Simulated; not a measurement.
# Monolayer CdIBr (1H type, a generated structure): simulated STM, part 2 of 3

Aim: relax monolayer CdIBr (1H type, a generated structure), then simulate its STM images at several biases.

DFT PBE+D3(BJ), scalar-relativistic, plane waves, PAW. The steps go on from the part before.

### 4 Relaxing the atoms

Input file input.yaml:

```yaml
crystal:
  lattice:
    - [4.0036210651, 0.0, 0.0]
    - [-2.0018105325, 3.4672375495, 0.0]
    - [0.0, 0.0, 21.6304318333]
  atoms:
    - { symbol: Cd, position: [0.0, 0.0, 0.5056414744] }
    - { symbol: Br, position: [0.3333333333, 0.6666666667, 0.5839195413] }
    - { symbol: I, position: [0.3333333333, 0.6666666667, 0.4160804587] }
basis:
  ecutwfc: 420.0
  fft_grid_basis: typed
kpoints:
  mp_grid: { grid: [9, 9, 1] }
hamiltonian:
  xc: pbe
  dispersion: d3bj
  pseudopotentials: { kind: paw }
scf:
  occupations: { method: gaussian, width: 0.05 }
output:
  forces: true
  eigenvalues: true
efield:
  axis: 3
  dipole_correction: true
  ramp_width: 0.04
relax:
  adjacent_minimum: "off"
  f_tol: 0.04
  max_steps: 40
```

Launch:

```
dft run input.yaml --threads 1 --pin off --max-ram 2211MiB --backend cpu --events-out ev --progress --plain --runs-dir out
```

The log of the run:

```text
Warning: RAYON_NUM_THREADS=1 ignored (pool sized by the plan → 1); use --threads N
Engine: dft, aarch64-unknown-linux-gnu
Pseudopotentials: kind: paw
Pseudopotential: Cd, paw, valence charge 20, recommended cutoff 420 eV (normal), Cd.paw
Pseudopotential: Br, paw, valence charge 7, recommended cutoff 420 eV (normal), Br.paw
Pseudopotential: I, paw, valence charge 17, recommended cutoff 420 eV (normal), I.paw
Functional definition: PBE
  parameter kappa = 0.804
  parameter beta = 0.06672455060314922
  exchange = pbe_x(kappa = kappa, mu = beta*pi^2/3)
  correlation = pbe_c(beta = beta)
Crystal: 3 atoms, lattice volume = 300.263 Å³
Basis set: ecut = 420 eV, 5893 PW (Γ), exchange–correlation on 54×54×300 points (8 copies of the dense FFT grid, shifted against one another)
Bands: 27, of which v1, the nominal top of the filled ones, is band 22 counted from 1 (21 counted from 0)
Symmetry: 6 space group operations
Space group: P3m1 (ITA 156), of the structure as read, at distance tolerance 6.7e-5 Å
k-points: 12 of 81 (time reversal used)
Non-local potential: Cd, projectors of the file, l = 0: 3, l = 1: 2, l = 2: 2, l = 3: 1
Non-local potential: Br, projectors of the file, l = 0: 2, l = 1: 2, l = 2: 2
Non-local potential: I, projectors of the file, l = 0: 2, l = 1: 2, l = 2: 2, l = 3: 2
PAW form: soft (Blöchl's): semilocal exchange-correlation on the pseudo side does not see the compensation charge
PAW one-centre angular grid: Cd, 590 points (default); XC on 64 Gauss nodes
PAW one-centre angular grid: Br, 110 points (default); XC on 64 Gauss nodes
PAW one-centre angular grid: I, 590 points (default); XC on 64 Gauss nodes
Initial density: superposition of atomic densities (neutral atoms: chi_scale 0, normalization atom), corrected by the library's trained network
Initial wavefunctions: pseudopotential atomic-orbital guess
Functional: x = pbe(κ = 0.804, μ = 0.2195149727645171), c = pbe(β = 0.06672455060314922)
SCF iter   1: F=—  HF=-18553.021491 eV  |F-HF|=—  |Δ(HF+E_count)|=         —  Δρ=7.75e-4  dr2=3.25e-3  ethr=1.77e-3  p=-0.030 e·Å  D=-1.81e-2 V/Å  ΔV_dip=0.39 eV  dr2_dipole=3.96e-4  V_vac-E_F(+/−)=5.32/4.93 eV  ⟨swp⟩=15.1  Hψ=2268  notcnv=0
efield: sawtooth ramp at fractional position 0.9800 (placed from the atoms, in the widest stretch of the axis that holds none; the zero of the levels goes with the place), width 0.0400; the density the first Hamiltonian is built on has a dipole p = -0.030 e·Å; the dipole correction subtracts the counter field D = -1.81e-2 V/Å, which shifts the + side's vacuum level by +0.39 eV against the − side's; the planar-averaged density in the ramp window peaks in size at 9.0e-6 e/Å³
preconditioner: auto → Resta (q_TF=auto, 1.981 Å⁻¹)  ε∞=1.9  [insulator: Δε(μ)=1.849 eV  Ē_g=11.393 eV  σ=0.050 eV  W_gap=1.00  n_scr=42 (ndim 8)  ℏωp=10.9 eV  f_vac=0.672  D(μ)=0.00/eV (n_scr^D=0)  ε∞_Penn≈1.9  vacuum switching on, ρ_ref=9.4e-3 e/Å³]
SCF iter   2: F=—  HF=-18553.021631 eV  |F-HF|=—  |Δ(HF+E_count)|=   1.39e-4  Δρ=4.16e-4  dr2=1.49e-3  ethr=7.38e-6  p=-0.021 e·Å  D=-1.27e-2 V/Å  ΔV_dip=0.27 eV  dr2_dipole=3.50e-4  V_vac-E_F(+/−)=5.27/4.99 eV  ⟨swp⟩=3.0  Hψ=776  notcnv=0  defer=11
SCF iter   3: F=—  HF=-18553.021602 eV  |F-HF|=—  |Δ(HF+E_count)|=   2.88e-5  Δρ=2.44e-4  dr2=2.30e-4  ethr=3.39e-6  p=-0.028 e·Å  D=-1.68e-2 V/Å  ΔV_dip=0.36 eV  dr2_dipole=2.20e-5  V_vac-E_F(+/−)=5.32/4.96 eV  ⟨swp⟩=2.0  Hψ=368  notcnv=0  defer=11
SCF iter   4: F=—  HF=-18553.021877 eV  |F-HF|=—  |Δ(HF+E_count)|=   2.75e-4  Δρ=8.48e-5  dr2=3.01e-5  ethr=5.23e-7  p=-0.027 e·Å  D=-1.64e-2 V/Å  ΔV_dip=0.36 eV  dr2_dipole=3.15e-6  V_vac-E_F(+/−)=5.32/4.97 eV  ⟨swp⟩=2.6  Hψ=503  notcnv=0  defer=11
iter 5 did not close the SCF: its close was put off for the readings that it lacked (scf_convergence_deferred on its scf_iter line)
SCF iter   5: F=-18553.021956 eV  HF=-18553.021951 eV  |F-HF|=4.72e-6  |Δ(HF+E_count)|=   7.37e-5  Δρ=2.52e-5  dr2=2.24e-6  ethr=6.84e-8  p=-0.027 e·Å  D=-1.63e-2 V/Å  ΔV_dip=0.35 eV  dr2_dipole=2.64e-7  V_vac-E_F(+/−)=5.33/4.97 eV  ⟨swp⟩=2.3  Hψ=485  notcnv=0  defer=12
SCF iter   6: F=-18553.021957 eV  HF=-18553.021957 eV  |F-HF|=2.12e-7  |Δ(HF+E_count)|=   5.72e-6  Δρ=6.95e-6  dr2=1.60e-7  ethr=5.08e-9  p=-0.027 e·Å  D=-1.62e-2 V/Å  ΔV_dip=0.35 eV  dr2_dipole=3.84e-10  V_vac-E_F(+/−)=5.33/4.98 eV  ⟨swp⟩=11.2  Hψ=1467  notcnv=0
SCF 1 converged in 6 iterations: F = -18553.021957 eV  dr2 = 1.60e-7
relax step   1: F+E_penalty+E_count = -18553.02195680 eV  Δ(F+E_penalty+E_count) = +0.000e0 eV  max|allowed force component| = 5.509e-3 eV/Å  Δτ_max = 0.0000 Å  (6 SCF iters, dr2 threshold 4.00e-5 eV, accepted)
Initial density: handed on by an earlier stage of this run
Initial wavefunctions: those handed on with the density
iter 1 solved again at ethr=3.69e-10 eV; its pass at ethr=3.10e-3 eV (dr2=1.62e-7 eV) is discarded
SCF iter   1: F=—  HF=-18553.021941 eV  |F-HF|=—  |Δ(HF+E_count)|=         —  Δρ=6.98e-6  dr2=1.62e-7  ethr=3.69e-10  p=-0.027 e·Å  D=-1.62e-2 V/Å  ΔV_dip=0.35 eV  dr2_dipole=5.24e-10  V_vac-E_F(+/−)=5.33/4.98 eV  ⟨swp⟩=1.0  Hψ=936  notcnv=0
efield: sawtooth ramp at fractional position 0.9800 (handed on by an earlier solve), width 0.0400; the density the first Hamiltonian is built on has a dipole p = -0.027 e·Å; the dipole correction subtracts the counter field D = -1.62e-2 V/Å, which shifts the + side's vacuum level by +0.35 eV against the − side's; the planar-averaged density in the ramp window peaks in size at 5.6e-6 e/Å³
preconditioner: auto → Resta (q_TF=auto, 1.981 Å⁻¹)  ε∞=1.9  [insulator: Δε(μ)=1.809 eV  Ē_g=11.383 eV  σ=0.050 eV  W_gap=1.00  n_scr=42 (ndim 8)  ℏωp=10.9 eV  f_vac=0.671  D(μ)=0.00/eV (n_scr^D=0)  ε∞_Penn≈1.9  vacuum switching on, ρ_ref=9.4e-3 e/Å³]
SCF iter   2: F=-18553.021957 eV  HF=-18553.021957 eV  |F-HF|=1.15e-7  |Δ(HF+E_count)|=   1.53e-5  Δρ=3.90e-6  dr2=3.99e-8  ethr=2.27e-10  p=-0.027 e·Å  D=-1.62e-2 V/Å  ΔV_dip=0.35 eV  dr2_dipole=5.28e-10  V_vac-E_F(+/−)=5.33/4.98 eV  ⟨swp⟩=5.4  Hψ=1328  notcnv=0
SCF 2 converged in 2 iterations: F = -18553.021957 eV  dr2 = 3.99e-8
relax step   2: F+E_penalty+E_count = -18553.02195685 eV  Δ(F+E_penalty+E_count) = -4.399e-8 eV  max|allowed force component| = 5.426e-3 eV/Å  Δτ_max = 0.0000 Å  (2 SCF iters, accepted)
SCF converged after 2 iterations
Free energy (F): -18553.021957 eV
Harris-Foulkes:  -18553.021957 eV  (|F-HF|=1.15e-7)
Internal energy: -18553.021957 eV  (E = F + TS)
E sigma→0 (E₀):  -18553.021957 eV
Fermi energy:    -1.265505 eV
Dipole field:    D = -0.016159 V/Å  (p = -0.026813 e·Å, saw-weighted, corrected)
Work function:   Φ+ = 5.3271 eV   Φ− = 4.9776 eV
Levels:          The Fermi level and band energies are counted from a zero that moves with the ramp; work functions are not
--- Per-component energies (eV) ---
  E_band       = -1274.804503
  E_kinetic    = 826.035578
  E_local      = -33292.805270  (includes V_loc(G=0)·N_el)
  E_nonlocal   = 13.965718
  E_hartree    = 16300.058572
  E_xc         = -567.896507
  E_vxc        = -451.908430  (∫ρ·V_xc dr)
  E_paw        = -11147.260521  (= ΣΔE_a)
  E_vpaw       = -969.963151  (= ΣTr[D̂ρ^β])
  E_aug_tail   = 0.000005  (compensation charges beyond the density's cutoff)
  E_efield     = 0.000217  (sawtooth field / dipole correction)
  E_vefield    = -0.253448  (∫n·V_field dr)
  E_ewald      = 9315.576774
  E_disp       = -0.696521  (pairwise vdW)
  E_smearing   = -0.000000  (= −TS)
  E_closure    = -0.000000  (closes the sum)
  Σ components = -18553.021957   (vs F -18553.021957, Δ=0.00e0)
--- Forces (eV/Å), atoms counted from 1 ---
  atom   1  Cd     0.00000000     0.00000000    -0.00420285
  atom   2  Br    -0.00000000     0.00000000    -0.00121810
  atom   3  I      0.00000000     0.00000000     0.00542877
  max |Σ_I F_I| component: 7.82e-6 eV/Å
--- Band table (eV; the first three rows and the last of 12) ---
  k-point 0: bands = ["-104.1278", "-65.2165", "-65.2165", "-65.1708", "-46.2289", "-46.2231", "-46.2231", "-46.2090", "-46.2090", "-16.5639", "-14.3559", "-10.1845", "-10.1845", "-10.1280", "-10.0732", "-10.0732", "-6.4170", "-3.7947", "-3.4192", "-3.4192", "-2.1707", "-2.1707", "-0.3613", "2.6571", "3.3919", "3.8916", "4.2570"]
  k-point 1: bands = ["-104.1277", "-65.2165", "-65.2165", "-65.1708", "-46.2288", "-46.2231", "-46.2231", "-46.2090", "-46.2088", "-16.5337", "-14.2993", "-10.1909", "-10.1633", "-10.1054", "-10.0802", "-10.0652", "-6.3727", "-3.8038", "-3.7211", "-3.4933", "-2.7293", "-2.2706", "0.0165", "3.0726", "3.4561", "4.0301", "4.1313"]
  k-point 2: bands = ["-104.1277", "-65.2167", "-65.2165", "-65.1708", "-46.2286", "-46.2233", "-46.2231", "-46.2089", "-46.2084", "-16.4558", "-14.1485", "-10.1969", "-10.1154", "-10.0909", "-10.0586", "-10.0375", "-6.2842", "-4.5006", "-3.9028", "-3.6823", "-3.3842", "-2.4915", "0.4261", "2.8565", "3.7301", "3.9714", "4.4609"]
  k-point 11: bands = ["-104.1277", "-65.2169", "-65.2169", "-65.1707", "-46.2281", "-46.2234", "-46.2234", "-46.2081", "-46.2081", "-16.2621", "-13.7383", "-10.2258", "-10.0537", "-10.0233", "-9.9950", "-9.8906", "-6.1722", "-5.3129", "-4.8744", "-4.8099", "-4.0737", "-2.8550", "0.3430", "1.8848", "4.9451", "5.0771", "6.1539"]
--- Relaxed structure (2 steps of the walk, 2 accepted, 0 SCFs on fresh bases) ---
  F+E_penalty+E_count = -18553.02195685 eV   max|allowed force component| = 5.426e-3 eV/Å
  atoms:
    - { symbol: Cd, position: [-3.0814879110195774e-33, -3.700743415524895e-17, 0.5056414744000001] }
    - { symbol: Br, position: [0.33333333333333337, 0.6666666666666667, 0.5839195413000001] }
    - { symbol: I, position: [0.33333333333333337, 0.6666666666666667, 0.4160804587000001] }
```

Wall time 28 s (1 thread of Arm Neoverse N1, shared host); peak memory 0.46 GiB.

The steps of the relaxation:

```csv
step,E - E(step 1) (eV/cell),largest force component (eV/Å)
1,0.0000,0.0055
2,0.0000,0.0054
```

Step 1 is the start.

This gives gap on the mesh 1.81 eV; dipole along +c -0.027 e·Å per cell.

[end of part 2 of 3]
